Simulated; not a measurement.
# Ca2B: one candidate structure, part 2 of 3

Aim: relax Ca2B from this start, anti-quartz type (P3_221, No. 154), and see where it ends.

DFT PBE, scalar-relativistic, plane waves, PAW.

## 3. Rough relaxation on the coarse mesh (candidate A)

Contents of input.yaml:

```yaml
crystal:
  lattice:
    - [6.289466966, 0.0, 0.0]
    - [-3.1447334829, 5.4468381687, 0.0]
    - [0.0, 0.0, 6.9187782326]
  atoms:
    - { symbol: Ca, position: [0.4169, 0.2659, 0.1196] }
    - { symbol: Ca, position: [0.7341, 0.151, 0.7862666667] }
    - { symbol: Ca, position: [0.849, 0.5831, 0.4529333333] }
    - { symbol: Ca, position: [0.2659, 0.4169, 0.8804] }
    - { symbol: Ca, position: [0.151, 0.7341, 0.2137333333] }
    - { symbol: Ca, position: [0.5831, 0.849, 0.5470666667] }
    - { symbol: B, position: [0.4687, 0.0, 0.6666666667] }
    - { symbol: B, position: [0.0, 0.4687, 0.3333333333] }
    - { symbol: B, position: [0.5313, 0.5313, 0.0] }
basis:
  ecutwfc: 420
kpoints:
  mp_grid: { grid: [3, 3, 4] }
hamiltonian:
  xc: pbe
scf:
  occupations: { method: gaussian, width: 0.1 }
  lower_state_search: "off"
output:
  forces: true
  stress: true
  eigenvalues: true
relax:
  adjacent_minimum: "off"
  f_tol: 0.04
  max_steps: 70
  cell: { stress_tol: 0.4 }
```

Run with:

```bash
$ dft run input.yaml --threads 1 --pin off --max-ram 2560MiB --backend cpu --events-out ev --progress --plain --runs-dir out
```

What it wrote:

```text
Warning: RAYON_NUM_THREADS=1 ignored (pool sized by the plan → 1); use --threads N
Engine: dft, x86_64-unknown-linux-gnu
Pseudopotentials: kind: paw
Pseudopotential: Ca, paw, valence charge 10, recommended cutoff 420 eV (normal), Ca.paw
Pseudopotential: B, paw, valence charge 3, recommended cutoff 420 eV (normal), B.paw
Functional definition: PBE
  parameter kappa = 0.804
  parameter beta = 0.06672455060314922
  exchange = pbe_x(kappa = kappa, mu = beta*pi^2/3)
  correlation = pbe_c(beta = beta)
Crystal: 9 atoms, lattice volume = 237.021 Å³
Basis set: ecut = 420 eV, 4667 PW (Γ), exchange–correlation on 90×90×96 points (8 copies of the dense FFT grid, shifted against one another)
Bands: 44, of which v1, the nominal top of the filled ones, is band 35 counted from 1 (34 counted from 0)
Symmetry: 6 space group operations
Space group: P3221 (ITA 154), of the structure as read, at distance tolerance 6.2e-5 Å
k-points: 10 of 36 (time reversal used)
Non-local potential: Ca, projectors of the file, l = 0: 3, l = 1: 2, l = 2: 2
Non-local potential: B, projectors of the file, l = 0: 2, l = 1: 2, l = 2: 1
PAW form: soft (Blöchl's): semilocal exchange-correlation on the pseudo side does not see the compensation charge
PAW one-centre angular grid: Ca, 110 points (default); XC on 64 Gauss nodes
PAW one-centre angular grid: B, 110 points (default); XC on 64 Gauss nodes
Initial density: superposition of atomic densities (neutral atoms: chi_scale 0, normalization atom), corrected by the library's trained network
Initial wavefunctions: pseudopotential atomic-orbital guess
Functional: x = pbe(κ = 0.804, μ = 0.2195149727645171), c = pbe(β = 0.06672455060314922)
SCF iter   1: F=—  HF=-11333.056577 eV  |F-HF|=—  |Δ(HF+E_count)|=         —  Δρ=1.30e-2  dr2=2.91e-1  ethr=1.77e-3  ⟨swp⟩=11.9  Hψ=2650  notcnv=0
preconditioner: auto → LDOS  [metal: Δε(μ)=0.010 eV  Ē_g=3.203 eV  σ=0.100 eV  W_gap=0.06  n_scr=52 (ndim 8)  ℏωp=11.1 eV  f_vac=0.022  D(μ)=8.82/eV (n_scr^D=70)  β→1.0]
SCF iter   2: F=—  HF=-11333.075799 eV  |F-HF|=—  |Δ(HF+E_count)|=   1.92e-2  Δρ=4.95e-3  dr2=6.34e-2  ethr=4.22e-4  ⟨swp⟩=2.3  Hψ=875  notcnv=0  defer=23
SCF iter   3: F=—  HF=-11333.071645 eV  |F-HF|=—  |Δ(HF+E_count)|=   4.15e-3  Δρ=2.38e-3  dr2=1.52e-2  ethr=9.20e-5  ⟨swp⟩=2.0  Hψ=764  notcnv=0  defer=23
SCF iter   4: F=—  HF=-11333.070172 eV  |F-HF|=—  |Δ(HF+E_count)|=   1.47e-3  Δρ=1.11e-3  dr2=3.14e-3  ethr=2.20e-5  ⟨swp⟩=2.0  Hψ=631  notcnv=0  defer=23
SCF iter   5: F=—  HF=-11333.069959 eV  |F-HF|=—  |Δ(HF+E_count)|=   2.12e-4  Δρ=4.82e-4  dr2=5.12e-4  ethr=4.55e-6  ⟨swp⟩=3.0  Hψ=741  notcnv=0  defer=23
SCF iter   6: F=—  HF=-11333.069872 eV  |F-HF|=—  |Δ(HF+E_count)|=   8.71e-5  Δρ=1.35e-4  dr2=5.77e-5  ethr=7.42e-7  ⟨swp⟩=2.0  Hψ=701  notcnv=0  defer=23
SCF iter   7: F=—  HF=-11333.069835 eV  |F-HF|=—  |Δ(HF+E_count)|=   3.71e-5  Δρ=3.80e-5  dr2=4.13e-6  ethr=8.37e-8  ⟨swp⟩=3.0  Hψ=819  notcnv=0  defer=23
SCF iter   8: F=—  HF=-11333.069835 eV  |F-HF|=—  |Δ(HF+E_count)|=   8.62e-8  Δρ=1.22e-5  dr2=3.49e-7  ethr=5.99e-9  ⟨swp⟩=2.0  Hψ=708  notcnv=0  defer=23
SCF iter   9: F=-11333.069835 eV  HF=-11333.069835 eV  |F-HF|=1.82e-8  |Δ(HF+E_count)|=   8.06e-8  Δρ=2.65e-6  dr2=2.22e-8  ethr=1.45e-10  ⟨swp⟩=13.9  Hψ=2274  notcnv=0
SCF 1 converged in 9 iterations: F = -11333.069835 eV  dr2 = 2.22e-8
relax step   1: F+E_penalty+E_count = -11333.06983524 eV  Δ(F+E_penalty+E_count) = +0.000e0 eV  max|allowed force component| = 1.732e1 eV/Å  Δτ_max = 0.0000 Å  P = +27.653 GPa  Ω = 237.021 Å³  (9 SCF iters, dr2 threshold 1.00e-7 eV, accepted)
Crystal: 9 atoms, lattice volume = 231.363 Å³
Basis set: ecut = 420 eV, 4571 PW (Γ), exchange–correlation on 90×90×96 points (8 copies of the dense FFT grid, shifted against one another)
Initial density: handed on by an earlier stage of this run
Initial wavefunctions: those handed on with the density
SCF iter   1: F=—  HF=-11345.032380 eV  |F-HF|=—  |Δ(HF+E_count)|=         —  Δρ=2.68e-2  dr2=2.44e0  ethr=3.10e-3  ⟨swp⟩=9.8  Hψ=2224  notcnv=0
preconditioner: auto → Kerker (q_TF=auto, 2.230 Å⁻¹)  [metal: Δε(μ)=0.051 eV  Ē_g=3.408 eV  σ=0.100 eV  W_gap=0.27  n_scr=52 (ndim 8)  ℏωp=11.2 eV  f_vac=0.000  D(μ)=8.68/eV (n_scr^D=70)]
SCF iter   2: F=—  HF=-11344.506126 eV  |F-HF|=—  |Δ(HF+E_count)|=   5.26e-1  Δρ=1.31e-2  dr2=6.13e-1  ethr=3.10e-3  ⟨swp⟩=2.1  Hψ=586  notcnv=0  defer=21
SCF iter   3: F=—  HF=-11344.356278 eV  |F-HF|=—  |Δ(HF+E_count)|=   1.50e-1  Δρ=3.04e-3  dr2=3.76e-2  ethr=8.88e-4  ⟨swp⟩=2.6  Hψ=593  notcnv=0  defer=21
SCF iter   4: F=—  HF=-11344.350680 eV  |F-HF|=—  |Δ(HF+E_count)|=   5.60e-3  Δρ=8.15e-4  dr2=2.75e-3  ethr=5.45e-5  ⟨swp⟩=2.9  Hψ=716  notcnv=0  defer=21
SCF iter   5: F=—  HF=-11344.350844 eV  |F-HF|=—  |Δ(HF+E_count)|=   1.63e-4  Δρ=2.63e-4  dr2=3.41e-4  ethr=3.98e-6  ⟨swp⟩=2.2  Hψ=558  notcnv=0  defer=21
SCF iter   6: F=—  HF=-11344.350914 eV  |F-HF|=—  |Δ(HF+E_count)|=   7.09e-5  Δρ=9.49e-5  dr2=4.43e-5  ethr=4.94e-7  ⟨swp⟩=2.0  Hψ=551  notcnv=0  defer=21
SCF iter   7: F=—  HF=-11344.350936 eV  |F-HF|=—  |Δ(HF+E_count)|=   2.13e-5  Δρ=3.82e-5  dr2=5.21e-6  ethr=6.42e-8  ⟨swp⟩=2.8  Hψ=685  notcnv=0  defer=21
SCF iter   8: F=-11344.350938 eV  HF=-11344.350938 eV  |F-HF|=5.60e-10  |Δ(HF+E_count)|=   2.21e-6  Δρ=1.21e-5  dr2=6.57e-7  ethr=1.30e-9  ⟨swp⟩=15.3  Hψ=2147  notcnv=0
SCF 2 converged in 8 iterations: F = -11344.350938 eV  dr2 = 6.57e-7
relax step   2: F+E_penalty+E_count = -11344.35093793 eV  Δ(F+E_penalty+E_count) = -1.128e1 eV  max|allowed force component| = 1.176e1 eV/Å  Δτ_max = 0.1940 Å  P = +19.962 GPa  Ω = 231.363 Å³  energy of the carried Pulay correction = +1.215e-3 eV  (8 SCF iters, dr2 threshold 9.00e-7 eV, accepted)
Crystal: 9 atoms, lattice volume = 238.249 Å³
Basis set: ecut = 420 eV, 4691 PW (Γ), exchange–correlation on 90×90×96 points (8 copies of the dense FFT grid, shifted against one another)
SCF iter   1: F=—  HF=-11355.617037 eV  |F-HF|=—  |Δ(HF+E_count)|=         —  Δρ=2.89e-2  dr2=3.82e0  ethr=3.10e-3  ⟨swp⟩=9.3  Hψ=2222  notcnv=0
preconditioner: auto → Kerker (q_TF=auto, 2.219 Å⁻¹)  [metal: Δε(μ)=0.033 eV  Ē_g=3.370 eV  σ=0.100 eV  W_gap=0.18  n_scr=52 (ndim 8)  ℏωp=11.0 eV  f_vac=0.000  D(μ)=12.75/eV (n_scr^D=120)]
SCF iter   2: F=—  HF=-11354.859287 eV  |F-HF|=—  |Δ(HF+E_count)|=   7.58e-1  Δρ=1.31e-2  dr2=7.97e-1  ethr=3.10e-3  ⟨swp⟩=2.0  Hψ=657  notcnv=0  defer=21
SCF iter   3: F=—  HF=-11354.668175 eV  |F-HF|=—  |Δ(HF+E_count)|=   1.91e-1  Δρ=3.58e-3  dr2=6.34e-2  ethr=1.16e-3  ⟨swp⟩=2.0  Hψ=587  notcnv=0  defer=21
SCF iter   4: F=—  HF=-11354.655978 eV  |F-HF|=—  |Δ(HF+E_count)|=   1.22e-2  Δρ=8.77e-4  dr2=3.62e-3  ethr=9.19e-5  ⟨swp⟩=2.0  Hψ=502  notcnv=0  defer=21
SCF iter   5: F=—  HF=-11354.656152 eV  |F-HF|=—  |Δ(HF+E_count)|=   1.74e-4  Δρ=2.89e-4  dr2=3.73e-4  ethr=5.24e-6  ⟨swp⟩=2.5  Hψ=615  notcnv=0  defer=21
SCF iter   6: F=—  HF=-11354.656183 eV  |F-HF|=—  |Δ(HF+E_count)|=   3.08e-5  Δρ=1.06e-4  dr2=4.92e-5  ethr=5.41e-7  ⟨swp⟩=2.7  Hψ=686  notcnv=0  defer=21
SCF iter   7: F=—  HF=-11354.656201 eV  |F-HF|=—  |Δ(HF+E_count)|=   1.79e-5  Δρ=2.81e-5  dr2=2.21e-6  ethr=7.13e-8  ⟨swp⟩=2.0  Hψ=528  notcnv=0  defer=21
SCF iter   8: F=-11354.656203 eV  HF=-11354.656202 eV  |F-HF|=2.66e-8  |Δ(HF+E_count)|=   1.41e-6  Δρ=7.98e-6  dr2=1.42e-7  ethr=1.30e-9  ⟨swp⟩=12.5  Hψ=2154  notcnv=0
SCF 3 converged in 8 iterations: F = -11354.656203 eV  dr2 = 1.42e-7
relax step   3: F+E_penalty+E_count = -11354.65620251 eV  Δ(F+E_penalty+E_count) = -1.031e1 eV  max|allowed force component| = 5.143e0 eV/Å  Δτ_max = 0.1942 Å  P = +8.347 GPa  Ω = 238.249 Å³  energy of the carried Pulay correction = -2.597e-4 eV  (8 SCF iters, dr2 threshold 9.00e-7 eV, accepted)
[... 12 lines left out ...]
relax step   4: F+E_penalty+E_count = -11359.01734899 eV  Δ(F+E_penalty+E_count) = -4.361e0 eV  max|allowed force component| = 2.394e0 eV/Å  Δτ_max = 0.1988 Å  P = +3.067 GPa  Ω = 241.244 Å³  energy of the carried Pulay correction = -8.879e-4 eV  (7 SCF iters, dr2 threshold 9.00e-7 eV, accepted)
[... 11 lines left out ...]
relax step   5: F+E_penalty+E_count = -11361.52883501 eV  Δ(F+E_penalty+E_count) = -2.511e0 eV  max|allowed force component| = 1.316e0 eV/Å  Δτ_max = 0.1969 Å  P = +0.492 GPa  Ω = 241.301 Å³  energy of the carried Pulay correction = -8.997e-4 eV  (7 SCF iters, dr2 threshold 9.00e-7 eV, accepted)
[... 12 lines left out ...]
relax step   6: F+E_penalty+E_count = -11362.93632793 eV  Δ(F+E_penalty+E_count) = -1.407e0 eV  max|allowed force component| = 5.803e-1 eV/Å  Δτ_max = 0.1949 Å  P = -0.491 GPa  Ω = 239.358 Å³  energy of the carried Pulay correction = -4.933e-4 eV  (7 SCF iters, dr2 threshold 9.00e-7 eV, accepted)
[... 11 lines left out ...]
relax step   7: F+E_penalty+E_count = -11363.28857925 eV  Δ(F+E_penalty+E_count) = -3.523e-1 eV  max|allowed force component| = 2.127e-1 eV/Å  Δτ_max = 0.1840 Å  P = +1.002 GPa  Ω = 229.335 Å³  energy of the carried Pulay correction = +1.657e-3 eV  (6 SCF iters, dr2 threshold 9.00e-7 eV, accepted)
[... 10 lines left out ...]
relax step   8: F+E_penalty+E_count = -11363.33593505 eV  Δ(F+E_penalty+E_count) = -4.736e-2 eV  max|allowed force component| = 3.925e-2 eV/Å  Δτ_max = 0.0729 Å  P = -0.020 GPa  Ω = 233.307 Å³  energy of the carried Pulay correction = +7.942e-4 eV  (6 SCF iters, dr2 threshold 9.00e-7 eV, accepted)
Basis set: ecut = 420 eV, 4571 PW (Γ), exchange–correlation on 90×90×90 points (8 copies of the dense FFT grid, shifted against one another)
Initial wavefunctions: pseudopotential atomic-orbital guess (no wavefunctions were taken with the density)
iter 1 solved again at ethr=1.68e-6 eV; its pass at ethr=3.10e-3 eV (dr2=1.16e-3 eV) is discarded
SCF iter   1: F=—  HF=-11363.335766 eV  |F-HF|=—  |Δ(HF+E_count)|=         —  Δρ=4.03e-5  dr2=6.83e-7  ethr=1.68e-6  ⟨swp⟩=2.9  Hψ=3069  notcnv=0
eigensolver tolerance schedule: the retry pair's looser diagonalisation over-reported the residual by 1698.91 of it (diagonalisation noise at 12.01 of the residual, at the tolerance the schedule requests for it); recorded, not acted on — ethr = c·dr2/N_el stays at c = 1.0e-1
preconditioner: auto → Kerker (q_TF=auto, 2.227 Å⁻¹)  [metal: Δε(μ)=0.025 eV  Ē_g=3.550 eV  σ=0.100 eV  W_gap=0.14  n_scr=52 (ndim 8)  ℏωp=11.1 eV  f_vac=0.000  D(μ)=11.99/eV (n_scr^D=108)]
SCF iter   2: F=—  HF=-11363.335667 eV  |F-HF|=—  |Δ(HF+E_count)|=   9.92e-5  Δρ=2.17e-5  dr2=2.63e-7  ethr=9.90e-10  ⟨swp⟩=2.6  Hψ=763  notcnv=0
SCF iter   3: F=—  HF=-11363.335668 eV  |F-HF|=—  |Δ(HF+E_count)|=   1.43e-6  Δρ=2.17e-6  dr2=2.49e-8  ethr=3.81e-10  ⟨swp⟩=2.0  Hψ=550  notcnv=0
iter 4 did not close the SCF: its close was put off for the readings that it lacked (scf_convergence_deferred on its scf_iter line)
SCF iter   4: F=-11363.335668 eV  HF=-11363.335668 eV  |F-HF|=2.46e-10  |Δ(HF+E_count)|=  1.13e-10  Δρ=9.80e-7  dr2=4.17e-9  ethr=3.61e-11  ⟨swp⟩=2.4  Hψ=546  notcnv=0
iter 5 did not close the SCF: its close was put off for the readings that it lacked (scf_convergence_deferred on its scf_iter line)
SCF iter   5: F=-11363.335668 eV  HF=-11363.335668 eV  |F-HF|=7.64e-11  |Δ(HF+E_count)|=   1.05e-9  Δρ=1.90e-7  dr2=1.65e-10  ethr=6.05e-12  ⟨swp⟩=2.0  Hψ=525  notcnv=0
SCF iter   6: F=-11363.335668 eV  HF=-11363.335668 eV  |F-HF|=1.82e-12  |Δ(HF+E_count)|=  1.82e-12  Δρ=4.88e-8  dr2=8.93e-12  ethr=1.00e-12  ⟨swp⟩=3.2  Hψ=1382  notcnv=0
SCF 9 converged in 6 iterations: F = -11363.335668 eV  dr2 = 8.93e-12
relax step   9: F+E_penalty+E_count = -11363.33566820 eV  Δ(F+E_penalty+E_count) = +2.668e-4 eV  max|allowed force component| = 3.924e-2 eV/Å  Δτ_max = 0.0000 Å  P = -0.028 GPa  Ω = 233.307 Å³  stress off target by 2.38e-1 GPa  SCF on the basis re-selected at this cell (its energy is not comparable with the rows above)  (6 SCF iters)
basis re-selected at this cell: Δ(F+E_penalty+E_count) = +2.668e-4 eV, ΔP = -0.009 GPa vs the last step (what re-selecting the basis moved, of the pressure what is left beyond the Pulay correction that the steps carried, after the strain that the cell walked since its last selection, with what the two solves' SCF thresholds leave and, on support functions, any second-order correction that the steps lacked; it is no measure of the basis error at this ecutwfc). The dense FFT grid was sized anew with the basis: this SCF ran on 45×45×45 points, the steps before it on 45×45×48, so part of this shift can come from that change (see relax.cell in the input reference). This SCF's stress stands 2.38e-1 GPa from its target on what of the cell is left free (relax.cell.stress_tol is 4.00e-1 GPa) and its largest allowed force component is 3.92e-2 eV/Å (relax.f_tol is 4.00e-2 eV/Å): within both
SCF converged after 6 iterations
Free energy (F): -11363.335668 eV
Harris-Foulkes:  -11363.335668 eV  (|F-HF|=1.82e-12)
Internal energy: -11363.275707 eV  (E = F + TS)
E sigma→0 (E₀):  -11363.305688 eV
Entropy (-TS):   -0.059961 eV (-6.662 meV/atom)
Fermi energy:    6.059434 eV
--- Per-component energies (eV) ---
  E_band       = -916.829595
  E_kinetic    = 1787.733442
  E_local      = -4790.703428  (includes V_loc(G=0)·N_el)
  E_nonlocal   = 423.906749
  E_hartree    = 1592.768721
  E_xc         = -909.773624
  E_vxc        = -1128.294223  (∫ρ·V_xc dr)
  E_paw        = -5385.414460  (= ΣΔE_a)
  E_vpaw       = -395.009550  (= ΣTr[D̂ρ^β])
  E_aug_tail   = -0.000043  (compensation charges beyond the density's cutoff)
  E_ewald      = -4081.793066
  E_smearing   = -0.059961  (= −TS)
  E_closure    = 0.000000  (closes the sum)
  Σ components = -11363.335668   (vs F -11363.335668, Δ=0.00e0)
--- Forces (eV/Å), atoms counted from 1 ---
  atom   1  Ca     0.01473250     0.01384007    -0.03923933
  atom   2  Ca    -0.01935211     0.00583868    -0.03923933
  atom   3  Ca     0.00461961    -0.01967876    -0.03923933
  atom   4  Ca     0.00461961     0.01967876     0.03923933
  atom   5  Ca     0.01473250    -0.01384007     0.03923933
  atom   6  Ca    -0.01935211    -0.00583868     0.03923933
  atom   7  B     -0.01253571     0.00000000     0.00000000
  atom   8  B      0.00626786    -0.01085624     0.00000000
  atom   9  B      0.00626786     0.01085624    -0.00000000
  max |Σ_I F_I| component: 5.09e-17 eV/Å
--- Stress (GPa, compression-positive) ---
        0.076354       0.000000      -0.000000
        0.000000       0.076354       0.000000
       -0.000000       0.000000      -0.237504
  P = ⅓ Tr σ = -0.0283 GPa (-0.283 kbar)
--- Band table (eV; the first three rows and the last of 10) ---
  k-point 0: bands = ["-34.9839", "-34.9569", "-34.9569", "-34.9421", "-34.9421", "-34.9288", "-16.2578", "-16.2578", "-16.2233", "-16.1090", "-16.1090", "-16.0431", "-15.9804", "-15.9773", "-15.9773", "-15.9608", "-15.9269", "-15.9245", "-15.9245", "-15.8877", "-15.8877", "-15.8390", "-15.8183", "-15.8183", "-0.3517", "0.9897", "0.9897", "4.7623", "4.7623", "4.9714", "5.2354", "5.2354", "5.3142", "5.4282", "5.9069", "6.1606", "6.1606", "6.3101", "6.3101", "7.5828", "7.6998", "7.6998", "8.4526", "8.4526"]
  k-point 1: bands = ["-34.9791", "-34.9560", "-34.9551", "-34.9476", "-34.9405", "-34.9325", "-16.2769", "-16.2030", "-16.1961", "-16.1219", "-16.0904", "-16.0593", "-16.0011", "-15.9728", "-15.9627", "-15.9585", "-15.9399", "-15.9246", "-15.9121", "-15.8877", "-15.8846", "-15.8574", "-15.8433", "-15.8341", "-0.1868", "0.7077", "1.0591", "4.3847", "4.8550", "5.0406", "5.1643", "5.2742", "5.3904", "5.6092", "5.6709", "6.2679", "6.4474", "6.5016", "6.6896", "7.4290", "7.5595", "7.8617", "8.3331", "8.4664"]
  k-point 2: bands = ["-34.9671", "-34.9671", "-34.9521", "-34.9424", "-34.9411", "-34.9411", "-16.2766", "-16.1591", "-16.1591", "-16.1095", "-16.1095", "-16.0739", "-15.9961", "-15.9961", "-15.9635", "-15.9522", "-15.9522", "-15.9082", "-15.8854", "-15.8853", "-15.8853", "-15.8765", "-15.8765", "-15.8654", "0.2359", "0.2359", "1.0587", "4.4285", "4.4285", "5.2613", "5.2613", "5.3423", "5.3837", "5.3837", "6.0056", "6.2839", "6.5937", "6.5937", "7.0524", "7.5164", "7.5967", "7.5967", "8.2601", "8.2601"]
  k-point 9: bands = ["-34.9660", "-34.9547", "-34.9547", "-34.9474", "-34.9474", "-34.9407", "-16.2134", "-16.2134", "-16.2084", "-16.1055", "-16.1055", "-16.0463", "-16.0012", "-15.9687", "-15.9687", "-15.9442", "-15.9241", "-15.9241", "-15.9022", "-15.9022", "-15.8948", "-15.8799", "-15.8648", "-15.8648", "0.6701", "0.6956", "0.6956", "3.7671", "3.8363", "3.8363", "5.5196", "5.5196", "5.6308", "5.7075", "5.9878", "5.9878", "7.0110", "7.0110", "7.0433", "7.5925", "7.6964", "7.6964", "8.1214", "8.1214"]
--- Relaxed structure (8 steps of the walk, 8 accepted, 1 SCFs on fresh bases) ---
  F+E_penalty+E_count = -11363.33566820 eV   max|allowed force component| = 3.924e-2 eV/Å   (the final SCF, on the basis selected at the relaxed cell)
  cell:  # Å, volume = 233.3069 Å³
    - [6.379735949735701, -5.856373529930634e-11, 5.841131846214617e-18]
    - [-3.1898679748171332, 5.525013401937243, 6.190131434255015e-29]
    - [6.425583613120478e-18, 3.709812428735539e-18, 6.618986999497352]
  atoms:
    - { symbol: Ca, position: [0.3737610512921139, 0.29654472364243406, 0.2590805246974041] }
    - { symbol: Ca, position: [0.7034552763575659, 0.07721632764967983, 0.9257471913640706] }
    - { symbol: Ca, position: [0.9227836723503202, 0.6262389487078861, 0.5924138580307377] }
    - { symbol: Ca, position: [0.29654472364243406, 0.3737610512921139, 0.7409194753025963] }
    - { symbol: Ca, position: [0.07721632764967984, 0.703455276357566, 0.07425280863592924] }
    - { symbol: Ca, position: [0.6262389487078861, 0.9227836723503202, 0.40758614196926246] }
    - { symbol: B, position: [0.35177430066296594, -3.020414783776154e-17, 0.6666666666666667] }
    - { symbol: B, position: [1.1057466403959895e-16, 0.35177430066296617, 0.33333333333333337] }
    - { symbol: B, position: [0.6482256993370339, 0.6482256993370338, -4.7158954102349825e-18] }
```

It took 83 s on 1 thread of Intel Xeon Platinum 8488C (Sapphire Rapids), shared host; peak memory 0.47 GiB.

Relaxation path:

```csv
step,E - E(step 1) (eV/cell),largest force component (eV/Å),pressure (GPa),volume (Å³)
1,0.0000,17.3181,27.65,237.02
2,-11.2811,11.7630,19.96,231.36
3,-21.5864,5.1428,8.35,238.25
4,-25.9475,2.3936,3.07,241.24
5,-28.4590,1.3157,0.49,241.30
6,-29.8665,0.5803,-0.49,239.36
7,-30.2187,0.2127,1.00,229.33
8,-30.2661,0.0393,-0.02,233.31
9,-30.2658,0.0392,-0.03,233.31
```

Step 1 is the start. Step 9 repeats the geometry before it on a plane-wave basis chosen anew for that cell, so its energy need not be comparable with the rows above.

|  | before | after | change |
| --- | --- | --- | --- |
| a (Å) | 6.289 | 6.380 | +1.4 % |
| b (Å) | 6.289 | 6.380 | +1.4 % |
| c (Å) | 6.919 | 6.619 | -4.3 % |
| volume (Å³/atom) | 26.34 | 25.92 | -1.6 % |
| shortest distance (Å) | 1.670 | 2.625 | +57.2 % |
| space group (0.01 Å) | P3_221 | P3_221 | same |

The run keeps the 6 symmetry operations of the start, so it could not have lowered the symmetry.

[end of part 2 of 3]
